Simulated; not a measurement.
# In3B: one candidate structure

Where does In3B go from the start given, AlF3 type (R-3c, No. 167)?

Method: DFT PBE, scalar-relativistic, plane waves, PAW.

**1. The starting structure**

The structure is trigonal, space group R-3c (No. 167). Conventional cell: a = 6.192 Å, b = 6.192 Å, c = 15.631 Å, α = 90.00°, β = 90.00°, γ = 120.00°. In (site symmetry 2) has 2 B at 2.26 Å as nearest neighbours. B (site symmetry -3) is surrounded by 6 In at 2.26 Å.

Coordinates:

```
In B
1.0
     3.09613    1.78755    5.21043
    -3.09613    1.78755    5.21043
     0.00000   -3.57511    5.21043
In B
6 2
Cartesian
  -0.4489 -1.7876 6.5130
  1.7725 0.5050 6.5130
  -1.3236 1.2826 6.5130
  0.4489 1.7876 9.1183
  -1.7725 -0.5050 9.1183
  1.3236 -1.2826 9.1183
  0.0000 0.0000 7.8156
  0.0000 0.0000 0.0000
```

**2. Probe: one point at the start**

The input, input.yaml:

```yaml
crystal:
  lattice:
    - [3.0961324927, 1.787552928, 5.2104313095]
    - [-3.0961324927, 1.787552928, 5.2104313095]
    - [0.0, -3.5751058561, 5.2104313095]
  atoms:
    - { symbol: In, position: [0.1775, 0.3225, 0.75] }
    - { symbol: In, position: [0.75, 0.1775, 0.3225] }
    - { symbol: In, position: [0.3225, 0.75, 0.1775] }
    - { symbol: In, position: [0.8225, 0.6775, 0.25] }
    - { symbol: In, position: [0.25, 0.8225, 0.6775] }
    - { symbol: In, position: [0.6775, 0.25, 0.8225] }
    - { symbol: B, position: [0.5, 0.5, 0.5] }
    - { symbol: B, position: [0.0, 0.0, 0.0] }
basis:
  ecutwfc: 420
kpoints:
  mp_grid: { grid: [6, 6, 6] }
hamiltonian:
  xc: pbe
scf:
  occupations: { method: gaussian, width: 0.1 }
  lower_state_search: "off"
output:
  forces: true
  stress: true
  eigenvalues: true
```

The run is started by

```
$ dft run input.yaml --threads 1 --pin off --max-ram 2560MiB --backend cpu --events-out ev --progress --plain --runs-dir out
```

The log of the run, shortened:

```text
[...]
SCF converged after 7 iterations
Free energy (F): -33891.737556 eV
[...]
E sigma→0 (E₀):  -33891.729185 eV
Entropy (-TS):   -0.016742 eV (-2.093 meV/atom)
Fermi energy:    10.152545 eV
[...]
--- Forces (eV/Å), atoms counted from 1 ---
  atom   1  In    -1.00091735     0.00000000     0.00000000
  atom   2  In     0.50045867    -0.86681985    -0.00000000
  atom   3  In     0.50045867     0.86681985     0.00000000
  atom   4  In     1.00091735    -0.00000000     0.00000000
  atom   5  In    -0.50045867     0.86681985     0.00000000
  atom   6  In    -0.50045867    -0.86681985    -0.00000000
  atom   7  B      0.00000000     0.00000000     0.00000000
  atom   8  B      0.00000000     0.00000000     0.00000000
[...]
--- Stress (GPa, compression-positive) ---
       14.430325       0.000000      -0.000000
        0.000000      14.430325       0.000000
       -0.000000       0.000000      13.097799
  P = ⅓ Tr σ = 13.9861 GPa (139.861 kbar)
--- Band table (eV; the first three rows and the last of 32) ---
[...]
```

Run time: 16 s. Hardware: 1 thread of Arm Neoverse V2, shared host; peak memory 0.52 GiB.

From the probe: pressure 14.0 GPa, largest force 1.00 eV/Å, gap on this mesh none (metal). With stress or forces this large, a rough relaxation on a coarse mesh goes ahead of the careful one.

(Continued in part 2 of 3.)
